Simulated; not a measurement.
# P: what a guessed cell relaxes into, part 3 of 3

Aim: relax a trial structure of P and see where it ends.

DFT PBE, scalar-relativistic, plane waves, PAW. Earlier steps stand in the parts before.

### Step 4. Full relaxation

The end of the coarse run is the new start.

The input, input.yaml:

```yaml
crystal:
  lattice:
    - [4.6426500102, 2.1252355999, 0.0]
    - [0.9554732319, 5.0157647847, 0.0]
    - [0.0, 0.0, 23.8]
  atoms:
    - { symbol: P, position: [0.7237054892, 0.7237054892, 0.2941176471] }
    - { symbol: P, position: [0.2762945108, 0.2762945108, 0.2941176471] }
    - { symbol: P, position: [0.5, 0.5, 0.2941176471] }
  periodic: [true, true, false]
basis:
  ecutwfc: 420
kpoints:
  mp_grid: { grid: [12, 12, 1] }
hamiltonian:
  xc: pbe
scf:
  occupations: { method: gaussian, width: 0.1 }
output:
  forces: true
  stress: true
  eigenvalues: true
relax:
  adjacent_minimum: "off"
  f_tol: 0.01
  max_steps: 80
  cell: { stress_2d_tol: 0.02 }
```

Run with:

```sh
> dft run input.yaml --threads 1 --pin off --max-ram 2048MiB --backend cpu --events-out ev --progress --plain --runs-dir out
```

Standard output:

```text
Warning: RAYON_NUM_THREADS=1 ignored (pool sized by the plan → 1); use --threads N
Engine: dft, x86_64-unknown-linux-gnu
Pseudopotentials: kind: paw
Pseudopotential: P, paw, valence charge 5, recommended cutoff 420 eV (normal), P.paw
Functional definition: PBE
  parameter kappa = 0.804
  parameter beta = 0.06672455060314922
  exchange = pbe_x(kappa = kappa, mu = beta*pi^2/3)
  correlation = pbe_c(beta = beta)
Crystal: 3 atoms, lattice volume = 505.889 Å³
Basis set: ecut = 420 eV, 9883 PW (Γ), exchange–correlation on 72×72×320 points (8 copies of the dense FFT grid, shifted against one another)
Bands: 12, of which v1, the nominal top of the filled ones, is band 8 counted from 1 (7 counted from 0)
Symmetry: 8 space group operations
Space group: Cmmm (ITA 65), of the structure as read, at distance tolerance 8.0e-5 Å
k-points: 43 of 144
Non-local potential: P, projectors of the file, l = 0: 2, l = 1: 2, l = 2: 2
PAW form: soft (Blöchl's): semilocal exchange-correlation on the pseudo side does not see the compensation charge
PAW one-centre angular grid: P, 110 points (default); XC on 64 Gauss nodes
Initial density: superposition of atomic densities (neutral atoms: chi_scale 0, normalization atom), corrected by the library's trained network
Initial wavefunctions: pseudopotential atomic-orbital guess
Functional: x = pbe(κ = 0.804, μ = 0.2195149727645171), c = pbe(β = 0.06672455060314922)
SCF iter   1: F=—  HF=-2264.641150 eV  |F-HF|=—  |Δ(HF+E_count)|=         —  Δρ=2.23e-3  dr2=4.30e-2  ethr=1.77e-3  ⟨swp⟩=12.7  Hψ=5718  notcnv=0
preconditioner: auto → LDOS  [metal: Δε(μ)=0.075 eV  Ē_g=8.704 eV  σ=0.100 eV  W_gap=0.40  n_scr=24 (ndim 8)  ℏωp=6.4 eV  f_vac=0.794  D(μ)=1.51/eV (n_scr^D=4)  β→1.0]
SCF iter   2: F=—  HF=-2264.641553 eV  |F-HF|=—  |Δ(HF+E_count)|=   4.03e-4  Δρ=8.79e-4  dr2=3.88e-3  ethr=2.87e-4  ⟨swp⟩=3.6  Hψ=1403  notcnv=0  defer=10
SCF iter   3: F=—  HF=-2264.640842 eV  |F-HF|=—  |Δ(HF+E_count)|=   7.10e-4  Δρ=2.49e-4  dr2=4.52e-4  ethr=2.59e-5  ⟨swp⟩=3.1  Hψ=1116  notcnv=0  defer=9
SCF iter   4: F=—  HF=-2264.640801 eV  |F-HF|=—  |Δ(HF+E_count)|=   4.17e-5  Δρ=5.95e-5  dr2=3.98e-5  ethr=3.01e-6  ⟨swp⟩=2.5  Hψ=865  notcnv=0  defer=9
SCF iter   5: F=—  HF=-2264.640795 eV  |F-HF|=—  |Δ(HF+E_count)|=   5.65e-6  Δρ=1.00e-5  dr2=4.74e-7  ethr=2.66e-7  ⟨swp⟩=2.8  Hψ=944  notcnv=0  defer=9
iter 6 did not close the SCF: its close was put off until two iterations running show no level that it waits for move by more than its bar (scf_convergence_deferred on its scf_iter line)
SCF iter   6: F=-2264.640798 eV  HF=-2264.640798 eV  |F-HF|=1.05e-7  |Δ(HF+E_count)|=   2.66e-6  Δρ=2.26e-6  dr2=3.59e-8  ethr=6.67e-10  ⟨swp⟩=14.5  Hψ=4071  notcnv=0
iter 7 did not close the SCF: its close was put off until two iterations running show no level that it waits for move by more than its bar (scf_convergence_deferred on its scf_iter line)
SCF iter   7: F=-2264.640798 eV  HF=-2264.640798 eV  |F-HF|=1.08e-8  |Δ(HF+E_count)|=   1.01e-7  Δρ=5.53e-7  dr2=2.59e-9  ethr=2.39e-10  ⟨swp⟩=4.6  Hψ=2346  notcnv=0
SCF iter   8: F=-2264.640798 eV  HF=-2264.640798 eV  |F-HF|=2.62e-9  |Δ(HF+E_count)|=   8.85e-9  Δρ=1.16e-7  dr2=7.26e-11  ethr=1.73e-11  ⟨swp⟩=2.3  Hψ=1892  notcnv=0
SCF 1 converged in 8 iterations: F = -2264.640798 eV  dr2 = 7.26e-11
relax step   1: F+E_penalty+E_count = -2264.64079792 eV  Δ(F+E_penalty+E_count) = +0.000e0 eV  max|allowed force component| = 3.308e-2 eV/Å  Δτ_max = 0.0000 Å  P = +0.217 N/m  Ω = 505.889 Å³  fix = [c, alpha, beta]  reactions: c +0.000 N/m  (8 SCF iters, dr2 threshold 1.00e-7 eV, accepted)
Crystal: 3 atoms, lattice volume = 508.631 Å³
Basis set: ecut = 420 eV, 9959 PW (Γ), exchange–correlation on 72×72×320 points (8 copies of the dense FFT grid, shifted against one another)
Initial density: handed on by an earlier stage of this run
Initial wavefunctions: those handed on with the density
iter 1 solved again at ethr=1.57e-6 eV; its pass at ethr=3.10e-3 eV (dr2=2.36e-4 eV) is discarded
SCF iter   1: F=—  HF=-2264.644068 eV  |F-HF|=—  |Δ(HF+E_count)|=         —  Δρ=2.37e-4  dr2=2.50e-4  ethr=1.57e-6  ⟨swp⟩=4.3  Hψ=5059  notcnv=0
preconditioner: auto → LDOS  [metal: Δε(μ)=0.090 eV  Ē_g=8.673 eV  σ=0.100 eV  W_gap=0.47  n_scr=24 (ndim 8)  ℏωp=6.4 eV  f_vac=0.788  D(μ)=1.55/eV (n_scr^D=4)  β→1.0]
SCF iter   2: F=—  HF=-2264.644002 eV  |F-HF|=—  |Δ(HF+E_count)|=   6.62e-5  Δρ=7.65e-5  dr2=3.34e-5  ethr=1.57e-6  ⟨swp⟩=2.1  Hψ=846  notcnv=0
SCF iter   3: F=—  HF=-2264.643997 eV  |F-HF|=—  |Δ(HF+E_count)|=   4.61e-6  Δρ=1.90e-5  dr2=2.59e-6  ethr=2.23e-7  ⟨swp⟩=3.0  Hψ=1002  notcnv=0
SCF iter   4: F=-2264.643997 eV  HF=-2264.643997 eV  |F-HF|=8.14e-8  |Δ(HF+E_count)|=   1.93e-8  Δρ=2.86e-6  dr2=9.33e-8  ethr=2.00e-9  ⟨swp⟩=12.6  Hψ=3847  notcnv=0
SCF 2 converged in 4 iterations: F = -2264.643997 eV  dr2 = 9.33e-8
relax step   2: F+E_penalty+E_count = -2264.64399742 eV  Δ(F+E_penalty+E_count) = -3.199e-3 eV  max|allowed force component| = 3.697e-2 eV/Å  Δτ_max = 0.0115 Å  P = +0.133 N/m  Ω = 508.631 Å³  energy of the carried Pulay correction = -4.066e-5 eV  fix = [c, alpha, beta]  reactions: c +0.000 N/m  (4 SCF iters, dr2 threshold 3.00e-7 eV, accepted)
Crystal: 3 atoms, lattice volume = 513.821 Å³
Basis set: ecut = 420 eV, 10035 PW (Γ), exchange–correlation on 72×72×320 points (8 copies of the dense FFT grid, shifted against one another)
iter 1 solved again at ethr=4.47e-6 eV; its pass at ethr=3.10e-3 eV (dr2=6.71e-4 eV) is discarded
SCF iter   1: F=—  HF=-2264.645903 eV  |F-HF|=—  |Δ(HF+E_count)|=         —  Δρ=4.25e-4  dr2=6.27e-4  ethr=4.47e-6  ⟨swp⟩=3.8  Hψ=5308  notcnv=0
preconditioner: auto → LDOS  [metal: Δε(μ)=0.004 eV  Ē_g=8.442 eV  σ=0.100 eV  W_gap=0.02  n_scr=24 (ndim 8)  ℏωp=6.2 eV  f_vac=0.788  D(μ)=1.65/eV (n_scr^D=4)  β→1.0]
SCF iter   2: F=—  HF=-2264.645777 eV  |F-HF|=—  |Δ(HF+E_count)|=   1.26e-4  Δρ=9.09e-5  dr2=3.49e-5  ethr=4.18e-6  ⟨swp⟩=2.7  Hψ=876  notcnv=0
SCF iter   3: F=—  HF=-2264.645791 eV  |F-HF|=—  |Δ(HF+E_count)|=   1.44e-5  Δρ=1.38e-5  dr2=1.52e-6  ethr=2.33e-7  ⟨swp⟩=2.8  Hψ=967  notcnv=0
SCF iter   4: F=-2264.645792 eV  HF=-2264.645792 eV  |F-HF|=9.04e-8  |Δ(HF+E_count)|=   4.44e-7  Δρ=3.09e-6  dr2=4.82e-8  ethr=5.70e-10  ⟨swp⟩=13.1  Hψ=3971  notcnv=0
SCF 3 converged in 4 iterations: F = -2264.645792 eV  dr2 = 4.82e-8
relax step   3: F+E_penalty+E_count = -2264.64579183 eV  Δ(F+E_penalty+E_count) = -1.794e-3 eV  max|allowed force component| = 4.215e-2 eV/Å  Δτ_max = 0.0244 Å  P = +0.137 N/m  Ω = 513.821 Å³  energy of the carried Pulay correction = -1.170e-4 eV  fix = [c, alpha, beta]  reactions: c +0.000 N/m  (4 SCF iters, dr2 threshold 8.54e-8 eV, accepted)
Crystal: 3 atoms, lattice volume = 515.988 Å³
Basis set: ecut = 420 eV, 10075 PW (Γ), exchange–correlation on 72×72×320 points (8 copies of the dense FFT grid, shifted against one another)
iter 1 solved again at ethr=1.89e-6 eV; its pass at ethr=3.10e-3 eV (dr2=2.84e-4 eV) is discarded
SCF iter   1: F=—  HF=-2264.645901 eV  |F-HF|=—  |Δ(HF+E_count)|=         —  Δρ=2.12e-4  dr2=3.30e-4  ethr=1.89e-6  ⟨swp⟩=3.8  Hψ=4948  notcnv=0
preconditioner: auto → LDOS  [metal: Δε(μ)=0.023 eV  Ē_g=8.544 eV  σ=0.100 eV  W_gap=0.13  n_scr=24 (ndim 8)  ℏωp=6.3 eV  f_vac=0.788  D(μ)=1.66/eV (n_scr^D=4)  β→1.0]
SCF iter   2: F=—  HF=-2264.645772 eV  |F-HF|=—  |Δ(HF+E_count)|=   1.30e-4  Δρ=9.71e-5  dr2=7.22e-5  ethr=1.89e-6  ⟨swp⟩=2.1  Hψ=855  notcnv=0
SCF iter   3: F=—  HF=-2264.645762 eV  |F-HF|=—  |Δ(HF+E_count)|=   9.52e-6  Δρ=2.14e-5  dr2=3.89e-6  ethr=4.81e-7  ⟨swp⟩=2.8  Hψ=948  notcnv=0
SCF iter   4: F=—  HF=-2264.645763 eV  |F-HF|=—  |Δ(HF+E_count)|=   6.69e-7  Δρ=4.37e-6  dr2=1.82e-7  ethr=2.59e-8  ⟨swp⟩=3.2  Hψ=1027  notcnv=0
SCF iter   5: F=-2264.645763 eV  HF=-2264.645763 eV  |F-HF|=2.59e-8  |Δ(HF+E_count)|=   3.46e-7  Δρ=9.19e-7  dr2=7.49e-9  ethr=7.40e-10  ⟨swp⟩=10.8  Hψ=3497  notcnv=0
SCF 4 converged in 5 iterations: F = -2264.645763 eV  dr2 = 7.49e-9
relax step   4: F+E_penalty+E_count = -2264.64576307 eV  Δ(F+E_penalty+E_count) = +2.876e-5 eV  max|allowed force component| = 6.046e-2 eV/Å  Δτ_max = 0.0041 Å  P = -0.136 N/m  Ω = 515.988 Å³  energy of the carried Pulay correction = -1.487e-4 eV  fix = [c, alpha, beta]  reactions: c -0.000 N/m  (5 SCF iters, dr2 threshold 1.11e-7 eV, accepted)
Crystal: 3 atoms, lattice volume = 515.599 Å³
Basis set: ecut = 420 eV, 10059 PW (Γ), exchange–correlation on 72×72×320 points (8 copies of the dense FFT grid, shifted against one another)
iter 1 solved again at ethr=9.40e-7 eV; its pass at ethr=3.10e-3 eV (dr2=1.41e-4 eV) is discarded
SCF iter   1: F=—  HF=-2264.646368 eV  |F-HF|=—  |Δ(HF+E_count)|=         —  Δρ=1.80e-4  dr2=2.18e-4  ethr=9.40e-7  ⟨swp⟩=4.1  Hψ=4984  notcnv=0
eigensolver tolerance schedule calibrated: the retry pair's looser diagonalisation under-reported the residual by θ = 0.35 (0.10/decade); ethr = c·dr2/N_el runs at the constant in force after the calibration composes with the one it found (an armed cap, an earlier calibration), c = 1.0e-1
preconditioner: auto → LDOS  [metal: Δε(μ)=0.074 eV  Ē_g=8.570 eV  σ=0.100 eV  W_gap=0.35  n_scr=24 (ndim 8)  ℏωp=6.3 eV  f_vac=0.788  D(μ)=1.63/eV (n_scr^D=4)  β→1.0]
SCF iter   2: F=—  HF=-2264.646301 eV  |F-HF|=—  |Δ(HF+E_count)|=   6.71e-5  Δρ=9.64e-5  dr2=7.25e-5  ethr=9.40e-7  ⟨swp⟩=2.1  Hψ=854  notcnv=0
SCF iter   3: F=—  HF=-2264.646285 eV  |F-HF|=—  |Δ(HF+E_count)|=   1.62e-5  Δρ=1.60e-5  dr2=2.54e-6  ethr=4.81e-7  ⟨swp⟩=2.3  Hψ=856  notcnv=0
SCF iter   4: F=-2264.646285 eV  HF=-2264.646285 eV  |F-HF|=1.47e-7  |Δ(HF+E_count)|=   1.03e-8  Δρ=4.04e-6  dr2=1.98e-7  ethr=1.52e-9  ⟨swp⟩=9.0  Hψ=3976  notcnv=0
SCF 5 converged in 4 iterations: F = -2264.646285 eV  dr2 = 1.98e-7
relax step   5: F+E_penalty+E_count = -2264.64628496 eV  Δ(F+E_penalty+E_count) = -5.219e-4 eV  max|allowed force component| = 7.604e-4 eV/Å  Δτ_max = 0.0015 Å  P = +0.001 N/m  Ω = 515.599 Å³  energy of the carried Pulay correction = -1.430e-4 eV  fix = [c, alpha, beta]  reactions: c +0.000 N/m  (4 SCF iters, dr2 threshold 2.28e-7 eV, accepted)
Initial wavefunctions: pseudopotential atomic-orbital guess (no wavefunctions were taken with the density)
iter 1 solved again at ethr=4.78e-7 eV; its pass at ethr=3.10e-3 eV (dr2=7.18e-5 eV) is discarded
SCF iter   1: F=—  HF=-2264.646472 eV  |F-HF|=—  |Δ(HF+E_count)|=         —  Δρ=8.43e-6  dr2=2.25e-7  ethr=4.78e-7  ⟨swp⟩=4.6  Hψ=7947  notcnv=0
preconditioner: auto → LDOS  [metal: Δε(μ)=0.006 eV  Ē_g=8.426 eV  σ=0.100 eV  W_gap=0.04  n_scr=24 (ndim 8)  ℏωp=6.2 eV  f_vac=0.788  D(μ)=1.64/eV (n_scr^D=4)  β→1.0]
SCF iter   2: F=—  HF=-2264.646484 eV  |F-HF|=—  |Δ(HF+E_count)|=   1.17e-5  Δρ=1.84e-6  dr2=3.56e-8  ethr=1.50e-9  ⟨swp⟩=3.9  Hψ=1262  notcnv=0
SCF iter   3: F=—  HF=-2264.646484 eV  |F-HF|=—  |Δ(HF+E_count)|=   1.60e-8  Δρ=1.21e-6  dr2=1.16e-8  ethr=2.37e-10  ⟨swp⟩=2.3  Hψ=885  notcnv=0
SCF iter   4: F=—  HF=-2264.646484 eV  |F-HF|=—  |Δ(HF+E_count)|=   3.23e-8  Δρ=2.36e-7  dr2=1.90e-10  ethr=7.73e-11  ⟨swp⟩=3.1  Hψ=1001  notcnv=0
SCF iter   5: F=—  HF=-2264.646484 eV  |F-HF|=—  |Δ(HF+E_count)|=   4.55e-8  Δρ=5.95e-8  dr2=2.66e-11  ethr=1.27e-12  ⟨swp⟩=2.7  Hψ=1033  notcnv=0
SCF iter   6: F=-2264.646484 eV  HF=-2264.646484 eV  |F-HF|=7.19e-10  |Δ(HF+E_count)|=  5.91e-12  Δρ=1.64e-8  dr2=2.49e-12  ethr=1.00e-12  ⟨swp⟩=13.2  Hψ=3724  notcnv=0
SCF 6 converged in 6 iterations: F = -2264.646484 eV  dr2 = 2.49e-12
relax step   6: F+E_penalty+E_count = -2264.64648400 eV  Δ(F+E_penalty+E_count) = -1.990e-4 eV  max|allowed force component| = 7.006e-4 eV/Å  Δτ_max = 0.0000 Å  P = +0.004 N/m  Ω = 515.599 Å³  fix = [c, alpha, beta]  reactions: c +0.000 N/m  stress off target by 1.18e-2 N/m on what of the cell is left free  SCF on the basis re-selected at this cell (its energy is not comparable with the rows above)  (6 SCF iters)
basis re-selected at this cell: Δ(F+E_penalty+E_count) = -1.990e-4 eV, ΔP = +0.003 N/m vs the last step (what re-selecting the basis moved, of the pressure what is left beyond the Pulay correction that the steps carried, after the strain that the cell walked since its last selection, with what the two solves' SCF thresholds leave and, on support functions, any second-order correction that the steps lacked; it is no measure of the basis error at this ecutwfc). This SCF's stress stands 1.18e-2 N/m from its target on what of the cell is left free (relax.cell.stress_2d_tol is 2.00e-2 N/m) and its largest allowed force component is 7.01e-4 eV/Å (relax.f_tol is 1.00e-2 eV/Å): within both
SCF converged after 6 iterations
Free energy (F): -2264.646484 eV
Harris-Foulkes:  -2264.646484 eV  (|F-HF|=7.19e-10)
Internal energy: -2264.638295 eV  (E = F + TS)
E sigma→0 (E₀):  -2264.642390 eV
Entropy (-TS):   -0.008189 eV (-2.730 meV/atom)
Fermi energy:    -4.996381 eV
--- Per-component energies (eV) ---
  E_band       = -163.245143
  E_kinetic    = 206.409778
  E_local      = -5214.680243  (includes V_loc(G=0)·N_el)
  E_nonlocal   = 101.824392
  E_hartree    = 2471.571333
  E_xc         = -180.889993
  E_vxc        = -177.352312  (∫ρ·V_xc dr)
  E_paw        = -1707.985910  (= ΣΔE_a)
  E_vpaw       = -22.589423  (= ΣTr[D̂ρ^β])
  E_aug_tail   = 0.000010  (compensation charges beyond the density's cutoff)
  E_ewald      = 2059.112336
  E_smearing   = -0.008189  (= −TS)
  E_closure    = 0.000000  (closes the sum)
  Σ components = -2264.646484   (vs F -2264.646484, Δ=0.00e0)
--- Forces (eV/Å), atoms counted from 1 ---
  atom   1  P     -0.00054927    -0.00070065     0.00000000
  atom   2  P      0.00054927     0.00070065     0.00000000
  atom   3  P      0.00000000     0.00000000     0.00000000
  max |Σ_I F_I| component: 3.06e-30 eV/Å
--- 2D stress c σ (N/m, compression-positive) ---
        0.006104      -0.007246      -0.000000
       -0.007246       0.002541       0.000000
       -0.000000       0.000000       0.000000
  P = ½ c Tr σ = 0.0043 N/m
--- Band table (eV; the first three rows and the last of 43) ---
  k-point 0: bands = ["-18.9058", "-14.4233", "-13.0989", "-10.1683", "-8.7684", "-8.2642", "-6.7255", "-4.2601", "-3.9145", "-3.3380", "-1.0639", "-0.2346"]
  k-point 1: bands = ["-18.8696", "-14.6036", "-13.0067", "-10.2536", "-8.7306", "-8.0054", "-6.7466", "-4.5121", "-3.7697", "-3.2289", "-1.0148", "-0.1830"]
  k-point 2: bands = ["-18.7634", "-15.0098", "-12.8643", "-10.3814", "-8.6197", "-7.3683", "-6.7638", "-4.9465", "-3.6350", "-2.9890", "-0.8871", "-0.0360"]
  k-point 42: bands = ["-17.7022", "-17.4202", "-10.6201", "-9.8976", "-8.9114", "-7.6461", "-7.2491", "-4.4217", "-3.8046", "-2.1705", "-1.8798", "0.1707"]
--- Relaxed structure (5 steps of the walk, 5 accepted, 1 SCFs on fresh bases) ---
  F+E_penalty+E_count = -2264.64648400 eV   max|allowed force component| = 7.006e-4 eV/Å   (the final SCF, on the basis selected at the relaxed cell)
  cell:  # Å, volume = 515.5990 Å³
    - [4.6930975742287195, 2.1771372417878814, 2.0212501059080827e-80]
    - [0.9938311669921391, 5.077143982824032, -3.928768448774937e-81]
    - [1.2286465928016919e-79, -4.204714360071207e-80, 23.8]
  atoms:
    - { symbol: P, position: [0.7200323343584183, 0.7200323343584185, 0.2941176471] }
    - { symbol: P, position: [0.2799676656415816, 0.2799676656415816, 0.2941176471] }
    - { symbol: P, position: [0.5000000000000001, 0.49999999999999994, 0.2941176471] }
```

Wall time 68 s (1 thread of Intel Xeon 6975P-C (Granite Rapids), shared host); peak memory 0.74 GiB.

Relaxation path:

| step | energy from step 1 (eV/cell) | largest force component (eV/Å) | area (Å²) |
| --- | --- | --- | --- |
| 1 | 0.0000 | 0.0331 | 21.256 |
| 2 | -0.0032 | 0.0370 | 21.371 |
| 3 | -0.0050 | 0.0421 | 21.589 |
| 4 | -0.0050 | 0.0605 | 21.680 |
| 5 | -0.0055 | 0.0008 | 21.664 |
| 6 | -0.0057 | 0.0007 | 21.664 |

Step 1 is the start. The plane-wave basis is chosen anew at step 6, where the geometry repeats and the energy can jump.

```
                                               before          after
                                 a (Å)          5.106          5.173
                                 b (Å)          5.106          5.173
                                 γ (°)           54.6           54.0
                        area (Å²/atom)           7.09           7.22
thickness between outermost nuclei (Å)           0.00           0.00
                 shortest distance (Å)          2.030          2.028
                           layer group  cmmm (No. 47)  cmmm (No. 47)
```

### Step 5. Results

What follows sums up all 3 parts. Changes of volume or cell count from the first structure of part 1.

| quantity | value |
| --- | --- |
| symmetry at the end (tolerance 0.05 Å) | layer group cmmm (No. 47) |
| relaxed cell | a = 5.173 Å, b = 5.173 Å, γ = 54.0° |
| area | 7.22 Å²/atom |
| thickness between outermost nuclei | 0.00 Å |
| energy over the standard state, black P | +0.79 eV/atom |
| gap on the mesh | none (metal) |

What this shows: The layer group cmmm (No. 47) is kept, and the area per atom shrinks by 16.2 % from the first guess. It lies above the element's standard state, so it is metastable at best. No finished test with a distortion of lower symmetry is shown, so the end may be a saddle point. 
